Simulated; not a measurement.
# KNb3O: what a guessed cell relaxes into

Where does this trial cell of KNb3O go when cell and atoms are let free?

Program: an electronic-structure code. Level of theory: DFT PBE, scalar-relativistic, plane waves, PAW. These are calculated values, not measurements.

1 further run of the same task is left out (set aside as unsound or not needed).

### Step 1. The structure to begin with

Symmetry: Amm2, No. 38, orthorhombic system. Conventional cell: a = 4.453 Å, b = 6.344 Å, c = 6.352 Å, α = 90.00°, β = 90.00°, γ = 90.00°. Around K (site symmetry mm2) lie 6 Nb at 2.21 to 2.28 Å. Around Nb (site symmetry m) lie 2 K at 2.21 to 2.28 Å and 7 Nb at 3.05 to 3.22 Å and 4 O at 3.11 to 3.22 Å. Around Nb (site symmetry mm2) lie 2 K at 2.23 Å and 4 O at 3.05 to 3.30 Å and 8 Nb at 3.10 to 3.22 Å. O (site symmetry mm2) is surrounded by 12 Nb at 3.05 to 3.30 Å.

Structure file:

```
K Nb O
1.0
     4.45295    0.00000    0.00000
     0.00000    3.17221    3.17598
     0.00000   -3.17221    3.17598
K Nb O
1 3 1
Direct
  0.50000 0.46900 0.46900
  0.50000 0.48200 0.96200
  0.50000 0.96200 0.48200
  0.00000 0.48000 0.48000
  0.00000 0.00000 0.00000
```

A structure generator made this guess: species swapped into a database cell of ZrPbO3 (Amm2, No. 38), with K on the Zr sites, O on the Pb sites and Nb on the O sites. The dimensions are guesses.

### Step 2. A first look at the guess

File input.yaml:

```yaml
crystal:
  lattice:
    - [4.4529455, 0.0, 0.0]
    - [0.0, 3.17221208, 3.1759821]
    - [0.0, -3.17221208, 3.1759821]
  atoms:
    - { symbol: K, position: [0.5, 0.46900001, 0.46900001] }
    - { symbol: Nb, position: [0.5, 0.48199999, 0.96200001] }
    - { symbol: Nb, position: [0.5, 0.96200001, 0.48199999] }
    - { symbol: Nb, position: [0.0, 0.47999999, 0.47999999] }
    - { symbol: O, position: [0.0, 0.0, 0.0] }
basis:
  ecutwfc: 420
kpoints:
  mp_grid: { grid: [4, 4, 4] }
hamiltonian:
  xc: pbe
scf:
  occupations: { method: gaussian, width: 0.1 }
  lower_state_search: "off"
output:
  forces: true
  stress: true
  eigenvalues: true
```

Started as:

```console
> dft run input.yaml --threads 1 --pin off --max-ram 2560MiB --backend cpu --events-out ev --progress --plain --runs-dir out
```

The program printed (excerpt; [...] marks lines left out):

```text
Warning: RAYON_NUM_THREADS=1 ignored (pool sized by the plan → 1); use --threads N
[...]
Pseudopotentials: kind: paw
Pseudopotential: K, paw, valence charge 9, recommended cutoff 420 eV (normal), K.paw
Pseudopotential: Nb, paw, valence charge 13, recommended cutoff 420 eV (normal), Nb.paw
Pseudopotential: O, paw, valence charge 6, recommended cutoff 420 eV (normal), O.paw
Functional definition: PBE
[...]
Crystal: 5 atoms, lattice volume = 89.726 Å³
Basis set: ecut = 420 eV, 1767 PW (Γ), exchange–correlation on 60×64×64 points (8 copies of the dense FFT grid, shifted against one another)
Bands: 33, of which v1, the nominal top of the filled ones, is band 27 counted from 1 (26 counted from 0)
Symmetry: 4 space group operations
[...]
SCF converged after 7 iterations
Free energy (F): -15744.586533 eV
[...]
E sigma→0 (E₀):  -15744.573227 eV
Entropy (-TS):   -0.026612 eV (-5.322 meV/atom)
Fermi energy:    13.363369 eV
[...]
--- Forces (eV/Å), atoms counted from 1 ---
  atom   1  K      0.00000000     0.00000000    -1.07771914
  atom   2  Nb     0.00000000    -0.45541039     0.33722008
  atom   3  Nb     0.00000000     0.45541039     0.33722008
  atom   4  Nb     0.00000000     0.00000000    -0.10987170
  atom   5  O      0.00000000     0.00000000     0.51338232
[...]
--- Stress (GPa, compression-positive) ---
        5.586178       0.000000       0.000000
        0.000000       4.451936       0.000000
        0.000000       0.000000       4.093209
  P = ⅓ Tr σ = 4.7104 GPa (47.104 kbar)
--- Band table (eV; the first three rows and the last of 21) ---
[...]
```

Run time: 2.5 s. Hardware: 1 thread of Intel Xeon 6975P-C (Granite Rapids), shared host; peak memory 0.38 GiB.

Read-out: pressure 4.7 GPa, largest force 1.08 eV/Å, gap on this mesh none (metal). A cheap, loose relaxation comes first.

### Step 3. Rough relaxation on the coarse mesh

Changes to input.yaml since step 2:

```diff
@@ -24 +24,6 @@
   eigenvalues: true
+relax:
+  adjacent_minimum: "off"
+  f_tol: 0.04
+  max_steps: 70
+  cell: { stress_tol: 0.4 }
```

Started as:

```console
> dft run input.yaml --threads 1 --pin off --max-ram 2560MiB --backend cpu --events-out ev --progress --plain --runs-dir out
```

The program printed:

```text
Warning: RAYON_NUM_THREADS=1 ignored (pool sized by the plan → 1); use --threads N
Engine: dft, x86_64-unknown-linux-gnu
[... 5 set-up lines as earlier in the session ...]
  parameter kappa = 0.804
  parameter beta = 0.06672455060314922
  exchange = pbe_x(kappa = kappa, mu = beta*pi^2/3)
  correlation = pbe_c(beta = beta)
Crystal: 5 atoms, lattice volume = 89.726 Å³
Basis set: ecut = 420 eV, 1767 PW (Γ), exchange–correlation on 60×64×64 points (8 copies of the dense FFT grid, shifted against one another)
Bands: 33, of which v1, the nominal top of the filled ones, is band 27 counted from 1 (26 counted from 0)
[... 1 set-up line as earlier in the session ...]
Space group: Amm2 (ITA 38), of the structure as read, at distance tolerance 4.5e-5 Å
k-points: 21 of 64 (time reversal used)
Non-local potential: K, projectors of the file, l = 0: 3, l = 1: 2, l = 2: 2
Non-local potential: Nb, projectors of the file, l = 0: 3, l = 1: 2, l = 2: 2, l = 3: 1
Non-local potential: O, projectors of the file, l = 0: 2, l = 1: 2, l = 2: 1
PAW form: soft (Blöchl's): semilocal exchange-correlation on the pseudo side does not see the compensation charge
PAW one-centre angular grid: K, 110 points (default); XC on 64 Gauss nodes
PAW one-centre angular grid: Nb, 590 points (default); XC on 64 Gauss nodes
PAW one-centre angular grid: O, 110 points (default); XC on 64 Gauss nodes
Initial density: superposition of atomic densities (neutral atoms: chi_scale 0, normalization atom), corrected by the library's trained network
Initial wavefunctions: pseudopotential atomic-orbital guess
Functional: x = pbe(κ = 0.804, μ = 0.2195149727645171), c = pbe(β = 0.06672455060314922)
SCF iter   1: F=—  HF=-15744.712978 eV  |F-HF|=—  |Δ(HF+E_count)|=         —  Δρ=3.41e-2  dr2=1.26e0  ethr=1.77e-3  ⟨swp⟩=5.7  Hψ=2916  notcnv=0
preconditioner: auto → Kerker (q_TF=auto, 2.507 Å⁻¹)  [metal: Δε(μ)=0.004 eV  Ē_g=7.349 eV  σ=0.100 eV  W_gap=0.02  n_scr=26 (ndim 8)  ℏωp=20.7 eV  f_vac=0.000  D(μ)=5.40/eV (n_scr^D=56)]
SCF iter   2: F=—  HF=-15744.615413 eV  |F-HF|=—  |Δ(HF+E_count)|=   9.76e-2  Δρ=1.50e-2  dr2=2.62e-1  ethr=1.77e-3  ⟨swp⟩=1.7  Hψ=894  notcnv=0
SCF iter   3: F=—  HF=-15744.587236 eV  |F-HF|=—  |Δ(HF+E_count)|=   2.82e-2  Δρ=2.31e-3  dr2=4.24e-3  ethr=4.86e-4  ⟨swp⟩=1.2  Hψ=692  notcnv=0
SCF iter   4: F=—  HF=-15744.586551 eV  |F-HF|=—  |Δ(HF+E_count)|=   6.84e-4  Δρ=5.71e-4  dr2=4.24e-4  ethr=7.85e-6  ⟨swp⟩=2.2  Hψ=942  notcnv=0
SCF iter   5: F=—  HF=-15744.586524 eV  |F-HF|=—  |Δ(HF+E_count)|=   2.76e-5  Δρ=1.94e-4  dr2=4.61e-5  ethr=7.85e-7  ⟨swp⟩=2.0  Hψ=934  notcnv=0
SCF iter   6: F=—  HF=-15744.586533 eV  |F-HF|=—  |Δ(HF+E_count)|=   8.79e-6  Δρ=5.12e-5  dr2=2.20e-6  ethr=8.54e-8  ⟨swp⟩=2.0  Hψ=974  notcnv=0
SCF iter   7: F=-15744.586533 eV  HF=-15744.586533 eV  |F-HF|=7.18e-9  |Δ(HF+E_count)|=   2.64e-7  Δρ=9.35e-6  dr2=7.24e-8  ethr=1.85e-10  ⟨swp⟩=5.6  Hψ=3245  notcnv=0
SCF 1 converged in 7 iterations: F = -15744.586533 eV  dr2 = 7.24e-8
relax step   1: F+E_penalty+E_count = -15744.58653285 eV  Δ(F+E_penalty+E_count) = +0.000e0 eV  max|allowed force component| = 1.078e0 eV/Å  Δτ_max = 0.0000 Å  P = +4.710 GPa  Ω = 89.726 Å³  (7 SCF iters, dr2 threshold 1.00e-7 eV, accepted)
[... from here on, the SCF cycles and remarks between the steps are left out, and one step in 2 is shown ...]
relax step   2: F+E_penalty+E_count = -15744.88690778 eV  Δ(F+E_penalty+E_count) = -3.004e-1 eV  max|allowed force component| = 1.340e0 eV/Å  Δτ_max = 0.1951 Å  P = +0.985 GPa  Ω = 92.963 Å³  energy of the carried Pulay correction = -3.200e-3 eV  (7 SCF iters, dr2 threshold 5.00e-7 eV, accepted)
relax step   4: F+E_penalty+E_count = -15745.84517486 eV  Δ(F+E_penalty+E_count) = -5.321e-1 eV  max|allowed force component| = 2.386e0 eV/Å  Δτ_max = 0.2000 Å  P = +0.349 GPa  Ω = 94.952 Å³  energy of the carried Pulay correction = -5.110e-3 eV  (7 SCF iters, dr2 threshold 5.00e-7 eV, accepted)
relax step   6: F+E_penalty+E_count = -15747.08925305 eV  Δ(F+E_penalty+E_count) = -5.743e-1 eV  max|allowed force component| = 9.350e-1 eV/Å  Δτ_max = 0.1950 Å  P = +5.623 GPa  Ω = 96.872 Å³  energy of the carried Pulay correction = -6.916e-3 eV  (7 SCF iters, dr2 threshold 5.00e-7 eV, accepted)
relax step   8: F+E_penalty+E_count = -15748.22205235 eV  Δ(F+E_penalty+E_count) = -6.531e-1 eV  max|allowed force component| = 2.420e0 eV/Å  Δτ_max = 0.1948 Å  P = +0.681 GPa  Ω = 106.776 Å³  energy of the carried Pulay correction = -1.567e-2 eV  (7 SCF iters, dr2 threshold 5.00e-7 eV, accepted)
relax step  10: F+E_penalty+E_count = -15750.40885205 eV  Δ(F+E_penalty+E_count) = -1.080e0 eV  max|allowed force component| = 3.891e0 eV/Å  Δτ_max = 0.1533 Å  P = -0.878 GPa  Ω = 118.271 Å³  energy of the carried Pulay correction = -2.480e-2 eV  (8 SCF iters, dr2 threshold 5.00e-7 eV, accepted)
relax step  12: F+E_penalty+E_count = -15753.13203794 eV  Δ(F+E_penalty+E_count) = -1.423e0 eV  max|allowed force component| = 2.685e0 eV/Å  Δτ_max = 0.1949 Å  P = +5.205 GPa  Ω = 120.840 Å³  energy of the carried Pulay correction = -2.671e-2 eV  (8 SCF iters, dr2 threshold 5.00e-7 eV, accepted)
relax step  14: F+E_penalty+E_count = -15754.65704636 eV  Δ(F+E_penalty+E_count) = -6.281e-1 eV  max|allowed force component| = 1.879e0 eV/Å  Δτ_max = 0.1789 Å  P = +2.949 GPa  Ω = 131.886 Å³  energy of the carried Pulay correction = -3.442e-2 eV  (8 SCF iters, dr2 threshold 5.00e-7 eV, accepted)
relax step  16: F+E_penalty+E_count = -15755.20824236 eV  Δ(F+E_penalty+E_count) = -1.782e-1 eV  max|allowed force component| = 2.702e-1 eV/Å  Δτ_max = 0.1826 Å  P = -1.991 GPa  Ω = 133.212 Å³  energy of the carried Pulay correction = -3.529e-2 eV  (7 SCF iters, dr2 threshold 5.00e-7 eV, accepted)
relax step  18: F+E_penalty+E_count = -15755.32670331 eV  Δ(F+E_penalty+E_count) = -5.671e-2 eV  max|allowed force component| = 4.240e-1 eV/Å  Δτ_max = 0.0694 Å  P = +2.063 GPa  Ω = 122.740 Å³  energy of the carried Pulay correction = -2.809e-2 eV  (7 SCF iters, dr2 threshold 5.00e-7 eV, accepted)
relax step  20: F+E_penalty+E_count = -15755.36860168 eV  Δ(F+E_penalty+E_count) = -1.052e-2 eV  max|allowed force component| = 6.225e-2 eV/Å  Δτ_max = 0.0204 Å  P = -0.000 GPa  Ω = 127.367 Å³  energy of the carried Pulay correction = -3.136e-2 eV  (6 SCF iters, dr2 threshold 5.00e-7 eV, accepted)
relax step  22: F+E_penalty+E_count = -15755.40221485 eV  Δ(F+E_penalty+E_count) = -2.364e-2 eV  max|allowed force component| = 5.112e-1 eV/Å  Δτ_max = 0.0613 Å  P = -0.203 GPa  Ω = 127.062 Å³  energy of the carried Pulay correction = -3.115e-2 eV  (8 SCF iters, dr2 threshold 5.00e-7 eV, accepted)
relax step  24: F+E_penalty+E_count = -15756.02106737 eV  Δ(F+E_penalty+E_count) = -3.248e-1 eV  max|allowed force component| = 4.769e-1 eV/Å  Δτ_max = 0.0704 Å  P = -1.764 GPa  Ω = 118.728 Å³  energy of the carried Pulay correction = -2.515e-2 eV  (8 SCF iters, dr2 threshold 5.00e-7 eV, accepted)
relax step  26: F+E_penalty+E_count = -15756.76818750 eV  Δ(F+E_penalty+E_count) = -3.779e-1 eV  max|allowed force component| = 2.707e-1 eV/Å  Δτ_max = 0.0636 Å  P = -1.803 GPa  Ω = 107.829 Å³  energy of the carried Pulay correction = -1.655e-2 eV  (8 SCF iters, dr2 threshold 5.00e-7 eV, accepted)
relax step  28: F+E_penalty+E_count = -15757.33433350 eV  Δ(F+E_penalty+E_count) = -2.469e-1 eV  max|allowed force component| = 1.154e0 eV/Å  Δτ_max = 0.1016 Å  P = -0.222 GPa  Ω = 96.206 Å³  energy of the carried Pulay correction = -6.293e-3 eV  (8 SCF iters, dr2 threshold 5.00e-7 eV, accepted)
relax step  30: F+E_penalty+E_count = -15757.71737309 eV  Δ(F+E_penalty+E_count) = -1.643e-1 eV  max|allowed force component| = 1.182e0 eV/Å  Δτ_max = 0.1325 Å  P = -1.722 GPa  Ω = 84.882 Å³  energy of the carried Pulay correction = +5.009e-3 eV  (7 SCF iters, dr2 threshold 5.00e-7 eV, accepted)
relax step  32: F+E_penalty+E_count = -15757.65369537 eV  Δ(F+E_penalty+E_count) = +1.243e-1 eV  max|allowed force component| = 1.226e0 eV/Å  Δτ_max = 0.0507 Å  P = -4.445 GPa  Ω = 87.422 Å³  energy of the carried Pulay correction = +2.348e-3 eV  (7 SCF iters, dr2 threshold 5.00e-7 eV, rejected (line search))
relax step  34: F+E_penalty+E_count = -15757.86758640 eV  Δ(F+E_penalty+E_count) = -3.818e-3 eV  max|allowed force component| = 3.987e-2 eV/Å  Δτ_max = 0.0099 Å  P = -0.461 GPa  Ω = 82.961 Å³  energy of the carried Pulay correction = +7.074e-3 eV  (6 SCF iters, dr2 threshold 5.00e-7 eV, accepted)
relax step  36: F+E_penalty+E_count = -15758.51460143 eV  Δ(F+E_penalty+E_count) = -6.464e-1 eV  max|allowed force component| = 5.175e-1 eV/Å  Δτ_max = 0.0000 Å  P = +6.921 GPa  Ω = 82.792 Å³  stress off target by 1.83e1 GPa  SCF on the basis re-selected at this cell (its energy is not comparable with the rows above)  (8 SCF iters)
relax step  38: F+E_penalty+E_count = -15758.98468979 eV  Δ(F+E_penalty+E_count) = -1.956e-1 eV  max|allowed force component| = 1.805e-1 eV/Å  Δτ_max = 0.0292 Å  P = +3.025 GPa  Ω = 85.360 Å³  energy of the carried Pulay correction = -2.802e-3 eV  (7 SCF iters, dr2 threshold 5.00e-7 eV, accepted)
relax step  40: F+E_penalty+E_count = -15759.08980899 eV  Δ(F+E_penalty+E_count) = -1.345e-2 eV  max|allowed force component| = 1.266e-1 eV/Å  Δτ_max = 0.0237 Å  P = +0.809 GPa  Ω = 87.137 Å³  energy of the carried Pulay correction = -4.746e-3 eV  (7 SCF iters, dr2 threshold 5.00e-7 eV, accepted)
relax step  42: F+E_penalty+E_count = -15759.09577338 eV  Δ(F+E_penalty+E_count) = -2.666e-3 eV  max|allowed force component| = 6.277e-2 eV/Å  Δτ_max = 0.0145 Å  P = -0.126 GPa  Ω = 87.935 Å³  energy of the carried Pulay correction = -5.516e-3 eV  (6 SCF iters, dr2 threshold 5.00e-7 eV, accepted)
relax step  44: F+E_penalty+E_count = -15759.12141081 eV  Δ(F+E_penalty+E_count) = -2.517e-2 eV  max|allowed force component| = 2.283e-2 eV/Å  Δτ_max = 0.0000 Å  P = +0.358 GPa  Ω = 87.863 Å³  stress off target by 8.72e-1 GPa  SCF on the basis re-selected at this cell (its energy is not comparable with the rows above)  (6 SCF iters)
relax step  46: F+E_penalty+E_count = -15759.12310483 eV  Δ(F+E_penalty+E_count) = -3.583e-4 eV  max|allowed force component| = 1.846e-2 eV/Å  Δτ_max = 0.0000 Å  P = +0.075 GPa  Ω = 88.177 Å³  stress off target by 1.21e-1 GPa  SCF on the basis re-selected at this cell (its energy is not comparable with the rows above)  (6 SCF iters)
[... 1 line left out ...]
SCF converged after 6 iterations
Free energy (F): -15759.123105 eV
Harris-Foulkes:  -15759.123105 eV  (|F-HF|=1.82e-12)
Internal energy: -15759.105436 eV  (E = F + TS)
E sigma→0 (E₀):  -15759.114270 eV
Entropy (-TS):   -0.017669 eV (-3.534 meV/atom)
Fermi energy:    14.228378 eV
--- Per-component energies (eV) ---
  E_band       = -366.350549
  E_kinetic    = 1611.558198
  E_local      = -3287.621217  (includes V_loc(G=0)·N_el)
  E_nonlocal   = 423.592015
  E_hartree    = 1084.662924
  E_xc         = -733.611777
  E_vxc        = -895.467390  (∫ρ·V_xc dr)
  E_paw        = -10160.582236  (= ΣΔE_a)
  E_vpaw       = -387.740442  (= ΣTr[D̂ρ^β])
  E_aug_tail   = 0.002431  (compensation charges beyond the density's cutoff)
  E_ewald      = -4697.105774
  E_smearing   = -0.017669  (= −TS)
  E_closure    = 0.000000  (closes the sum)
  Σ components = -15759.123105   (vs F -15759.123105, Δ=0.00e0)
--- Forces (eV/Å), atoms counted from 1 ---
  atom   1  K      0.00000000     0.00000000    -0.01086329
  atom   2  Nb     0.00000000    -0.00108862     0.00268158
  atom   3  Nb    -0.00000000     0.00108862     0.00268158
  atom   4  Nb     0.00000000     0.00000000    -0.01295725
  atom   5  O      0.00000000     0.00000000     0.01845703
  max |Σ_I F_I| component: 3.49e-7 eV/Å
--- Stress (GPa, compression-positive) ---
        0.120656       0.000000       0.000000
        0.000000       0.016761       0.000000
        0.000000       0.000000       0.087125
  P = ⅓ Tr σ = 0.0748 GPa (0.748 kbar)
--- Band table (eV; the first three rows and the last of 21) ---
[... 4 lines left out ...]
--- Relaxed structure (43 steps of the walk, 42 accepted, 3 SCFs on fresh bases) ---
  F+E_penalty+E_count = -15759.12310483 eV   max|allowed force component| = 1.846e-2 eV/Å   (the final SCF, on the basis selected at the relaxed cell)
  cell:  # Å, volume = 88.1767 Å³
    - [2.7785994730042165, 0.0, 0.0]
    - [0.0, 3.2057475081805547, 4.949582871651437]
    - [0.0, -3.2057475081805547, 4.949582871651437]
  atoms:
    - { symbol: K, position: [0.5, 0.04343990758276713, 0.04343990758276713] }
    - { symbol: Nb, position: [0.5, 0.5539842366020991, 0.9728089793989221] }
    - { symbol: Nb, position: [0.5, 0.9728089793989221, 0.5539842366020991] }
    - { symbol: Nb, position: [1.6894803327960426e-37, 0.5194603865050313, 0.5194603865050313] }
    - { symbol: O, position: [1.6894803327960426e-37, 0.3033064899111801, 0.3033064899111801] }
```

Wall time 2.3 min (1 thread of Intel Xeon 6975P-C (Granite Rapids), shared host); peak memory 0.38 GiB.

Relaxation path:

| step | energy from step 1 (eV/cell) | largest force component (eV/Å) | pressure (GPa) | volume (Å³) |
| --- | --- | --- | --- | --- |
| 1 | 0.0000 | 1.0778 | 4.71 | 89.73 |
| 2 | -0.3004 | 1.3398 | 0.99 | 92.96 |
| 3 | -0.7265 | 2.0325 | 0.65 | 93.67 |
| 4 | -1.2586 | 2.3860 | 0.35 | 94.95 |
| 5 | -1.9284 | 2.6695 | 1.71 | 95.80 |
| 6 | -2.5027 | 0.9350 | 5.62 | 96.87 |
| 7 | -2.9824 | 2.9299 | 5.52 | 102.56 |
| 8 | -3.6355 | 2.4200 | 0.68 | 106.78 |
| 9 | -4.7420 | 3.0724 | 1.98 | 109.05 |
| 10 | -5.8223 | 3.8906 | -0.88 | 118.27 |
| 11 | -7.1221 | 3.0989 | 0.97 | 119.49 |
| 12 | -8.5455 | 2.6847 | 5.21 | 120.84 |
| 13 | -9.4424 | 1.7806 | 3.43 | 125.82 |
| 14 | -10.0705 | 1.8793 | 2.95 | 131.89 |
| 15 | -10.4435 | 1.8252 | -2.92 | 135.87 |
| 16 | -10.6217 | 0.2702 | -1.99 | 133.21 |
| 17 | -10.6835 | 0.5829 | -1.59 | 126.03 |
| 18 | -10.7402 | 0.4240 | 2.06 | 122.74 |
| 19 | -10.7716 | 0.1831 | -0.11 | 126.45 |
| 20 | -10.7821 | 0.0623 | 0.00 | 127.37 |
| 21 | -10.7920 | 0.1817 | -0.02 | 128.39 |
| 22 | -10.8157 | 0.5112 | -0.20 | 127.06 |
| 23 | -11.1097 | 0.5962 | -1.24 | 123.98 |
| 24 | -11.4345 | 0.4769 | -1.76 | 118.73 |
| 25 | -11.8038 | 0.4470 | -1.88 | 113.38 |
| 26 | -12.1817 | 0.2707 | -1.80 | 107.83 |
| 27 | -12.5009 | 0.8831 | -2.01 | 101.94 |
| 28 | -12.7478 | 1.1535 | -0.22 | 96.21 |
| 29 | -12.9666 | 0.3347 | -0.46 | 90.46 |
| 30 | -13.1308 | 1.1816 | -1.72 | 84.88 |
| 31 | -13.1915 | 0.5417 | 4.11 | 79.89 |
| 32 | -13.0672 | 1.2262 | -4.44 | 87.42 |
| 33 | -13.2772 | 0.1496 | 1.81 | 82.04 |
| 34 | -13.2811 | 0.0399 | -0.46 | 82.96 |
| 35 | -13.2817 | 0.0135 | 0.00 | 82.79 |
| 36 | -13.9281 | 0.5175 | 6.92 | 82.79 |
| 37 | -14.2026 | 0.1661 | 4.51 | 84.28 |
| 38 | -14.3982 | 0.1805 | 3.02 | 85.36 |
| 39 | -14.4898 | 0.2304 | 1.62 | 86.87 |
| 40 | -14.5033 | 0.1266 | 0.81 | 87.14 |
| 41 | -14.5066 | 0.1593 | -0.45 | 88.20 |
| 42 | -14.5092 | 0.0628 | -0.13 | 87.94 |
| 43 | -14.5097 | 0.0095 | 0.01 | 87.86 |
| 44 | -14.5349 | 0.0228 | 0.36 | 87.86 |
| 45 | -14.5362 | 0.0184 | 0.07 | 88.18 |
| 46 | -14.5366 | 0.0185 | 0.07 | 88.18 |

Step 1 is the start. Steps 36, 44, 46 each repeat the geometry before them on a plane-wave basis chosen anew, so the energy can jump there without any move. Step 32 was tried and not accepted.

Lengths and angles in the start's conventional setting:

|  | before | after | change |
| --- | --- | --- | --- |
| a (Å) | 4.453 | 2.779 | -37.6 % |
| b (Å) | 6.344 | 6.411 | +1.1 % |
| c (Å) | 6.352 | 9.899 | +55.8 % |
| volume (Å³/atom) | 17.95 | 17.64 | -1.7 % |
| shortest distance (Å) | 2.214 | 2.140 | -3.3 % |
| space group (0.01 Å) | Amm2 | Amm2 | same |

Forces and stress were held to the start's 4 operations: a distortion of lower symmetry was not tested.

### Step 4. Coarse relaxation, continued

The end of the coarse run is made exact in the group found at a tolerance of 0.06 Å and reduced to its primitive cell.

File input.yaml:

```yaml
crystal:
  lattice:
    - [2.778599473, 0.0, 0.0]
    - [0.0, 3.2057475082, 4.9495828717]
    - [0.0, -3.2057475082, 4.9495828717]
  atoms:
    - { symbol: K, position: [0.5, 0.0434399076, 0.0434399076] }
    - { symbol: Nb, position: [0.5, 0.5539842366, 0.9728089794] }
    - { symbol: Nb, position: [0.5, 0.9728089794, 0.5539842366] }
    - { symbol: Nb, position: [0.0, 0.5194603865, 0.5194603865] }
    - { symbol: O, position: [0.0, 0.3033064899, 0.3033064899] }
basis:
  ecutwfc: 420
kpoints:
  mp_grid: { grid: [6, 4, 4] }
hamiltonian:
  xc: pbe
scf:
  occupations: { method: gaussian, width: 0.1 }
  lower_state_search: "off"
output:
  forces: true
  stress: true
  eigenvalues: true
relax:
  adjacent_minimum: "off"
  f_tol: 0.04
  max_steps: 70
  cell: { stress_tol: 0.4 }
```

Started as:

```console
> dft run input.yaml --threads 1 --pin off --max-ram 2560MiB --backend cpu --events-out ev --progress --plain --runs-dir out
```

The program printed (excerpt; [...] marks lines left out):

```text
[...]
relax step   8: F+E_penalty+E_count = -15759.50900854 eV  Δ(F+E_penalty+E_count) = +1.487e-5 eV  max|allowed force component| = 5.552e-3 eV/Å  Δτ_max = 0.0000 Å  P = -0.004 GPa  Ω = 87.548 Å³  stress off target by 6.20e-2 GPa  SCF on the basis re-selected at this cell (its energy is not [...]
SCF converged after 6 iterations
Free energy (F): -15759.509009 eV
[...]
E sigma→0 (E₀):  -15759.499225 eV
[...]
    - [0.0, 3.2774327715067293, 4.973563033299454]
    - [0.0, -3.2774327715067293, 4.973563033299454]
  atoms:
    - { symbol: K, position: [0.5, 0.044563752875169345, 0.044563752875169345] }
    - { symbol: Nb, position: [0.5, 0.5534464681458229, 0.9832901282227087] }
    - { symbol: Nb, position: [0.5, 0.9832901282227087, 0.5534464681458229] }
    - { symbol: Nb, position: [1.0396946176131568e-34, 0.5164773067257524, 0.5164773067257524] }
    - { symbol: O, position: [1.0396946176131568e-34, 0.29522234403054687, 0.29522234403054687] }
```

Run time: 30 s. Hardware: 1 thread of Intel Xeon 6975P-C (Granite Rapids), shared host; peak memory 0.39 GiB.

[end of part 1 of 2]
